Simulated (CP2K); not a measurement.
## Mg$_{2}$TeS: one setting at a time in CP2K

Simulated with CP2K 2026.2. This is a test of settings. The cell was built from a prototype and was relaxed with r2SCAN in plane waves (unnamed code). It may be hypothetical. All runs are without spin polarisation.

Space group P-4m2 (No. 115), tetragonal; conventional cell a = 4.300 Å, c = 6.008 Å, 27.77 Å³ an atom. S has 4 Mg at 2.51 Å; Mg has 2 S at 2.51 Å and 2 Te at 2.75 Å; Te has 4 Mg at 2.75 Å.

The base run uses PBE in the SZV-MOLOPT-SR basis.

```
&GLOBAL
 PROJECT run
 RUN_TYPE ENERGY_FORCE
 PRINT_LEVEL LOW
&END GLOBAL
&FORCE_EVAL
 METHOD QS
 STRESS_TENSOR ANALYTICAL
 &DFT
  BASIS_SET_FILE_NAME BASIS_MOLOPT
  POTENTIAL_FILE_NAME GTH_POTENTIALS
  &QS
   EXTRAPOLATION USE_GUESS
  &END QS
  &MGRID
   CUTOFF 700
   REL_CUTOFF 50
  &END MGRID
  &XC
   &XC_FUNCTIONAL PBE
   &END XC_FUNCTIONAL
  &END XC
  &KPOINTS
   SCHEME MONKHORST-PACK 5 5 3
   SYMMETRY F
   FULL_GRID F
  &END KPOINTS
  &SCF
   ADDED_MOS 10
   EPS_SCF 1e-6
   MAX_SCF 80
   &DIAGONALIZATION
   &END DIAGONALIZATION
   &MIXING
    METHOD BROYDEN_MIXING
    ALPHA 0.3
   &END MIXING
   &SMEAR
    METHOD FERMI_DIRAC
    ELECTRONIC_TEMPERATURE [K] 232
   &END SMEAR
   &PRINT
    &ITERATION_INFO
    &END ITERATION_INFO
   &END PRINT
  &END SCF
  &PRINT
   &BAND_STRUCTURE
    FILE_NAME bands.bs
    ADDED_MOS 6
    &KPOINT_SET
     UNITS B_VECTOR
     SPECIAL_POINT 0.00000000 0.00000000 0.00000000
     NPOINTS 0
    &END KPOINT_SET
    &KPOINT_SET
     UNITS B_VECTOR
     SPECIAL_POINT 0.00000000 0.50000000 0.00000000
     NPOINTS 0
    &END KPOINT_SET
    &KPOINT_SET
     UNITS B_VECTOR
     SPECIAL_POINT 0.50000000 0.50000000 0.00000000
     NPOINTS 0
    &END KPOINT_SET
    &KPOINT_SET
     UNITS B_VECTOR
     SPECIAL_POINT 0.00000000 0.00000000 0.50000000
     NPOINTS 0
    &END KPOINT_SET
    &KPOINT_SET
     UNITS B_VECTOR
     SPECIAL_POINT 0.00000000 0.50000000 0.50000000
     NPOINTS 0
    &END KPOINT_SET
    &KPOINT_SET
     UNITS B_VECTOR
     SPECIAL_POINT 0.50000000 0.50000000 0.50000000
     NPOINTS 0
    &END KPOINT_SET
   &END BAND_STRUCTURE
  &END PRINT
 &END DFT
 &SUBSYS
  &CELL
   A 4.29967568 0.00000000 0.00000000
   B -0.00000000 4.29967568 0.00000000
   C -0.00000000 0.00000000 6.00791890
  &END CELL
  &COORD
   SCALED
   S -0.00000000 0.00000000 -0.00000000
   Mg 0.00000000 0.50000000 0.78554325
   Te 0.50000000 0.50000000 0.50000000
   Mg 0.50000000 -0.00000000 0.21445675
  &END COORD
  &KIND S
   BASIS_SET SZV-MOLOPT-SR-GTH
   POTENTIAL GTH-PBE
  &END KIND
  &KIND Mg
   BASIS_SET SZV-MOLOPT-SR-GTH
   POTENTIAL GTH-PBE
  &END KIND
  &KIND Te
   BASIS_SET SZV-MOLOPT-SR-GTH
   POTENTIAL GTH-PBE
  &END KIND
 &END SUBSYS
 &PRINT
  &STRESS_TENSOR
  &END STRESS_TENSOR
  &FORCES
  &END FORCES
 &END PRINT
&END FORCE_EVAL
```

Command: `cp2k.psmp -i run.inp`. It took 5.8 s on 2 threads of Arm Neoverse V1, on a shared host, peak memory 0.41 GiB.

It converged with a gap of 0.91 eV and a pressure of 2.19 GPa (positive in compression). Pressures on CP2K's grid carry noise of some tenths of a GPa.

Each further run moved one setting: ELECTRONIC_TEMPERATURE (smearing temperature in K); ALPHA (mixing weight); EPS_SCF (SCF threshold); CUTOFF (density grid cutoff in Ry); KPOINTS (Monkhorst-Pack mesh). Changes are from the base run, which isn't itself converged in every setting; energies of another Hamiltonian, functional, basis or charge aren't compared, and those at a high electronic temperature are mostly its entropy term. CP2K's gap is over the listed points.

```csv
setting,how it ended,gap change (eV),energy change (meV/atom),pressure change (GPa),time (s)
ELECTRONIC_TEMPERATURE = 3000,converged,0.01,-3.3,0.21,5.9
ALPHA = 0.6,converged,0.00,0.0,0.00,4.7
EPS_SCF = 1e-4,converged,0.00,0.0,0.00,4.4
ELECTRONIC_TEMPERATURE = 50,converged,0.00,0.0,0.00,6
CUTOFF = 1000,converged,0.00,8.7,-0.01,7.9
KPOINTS = 1x1x1 (poor on purpose),converged,-0.61,1999.1,4.24,5.4
```

ALPHA = 0.6 changes nothing that matters here. EPS_SCF = 1e-4 changes nothing that matters here. ELECTRONIC_TEMPERATURE = 50 changes nothing that matters here.

No spin-orbit coupling is included; it can move band edges with weight on the heavy atoms by tenths of an eV.
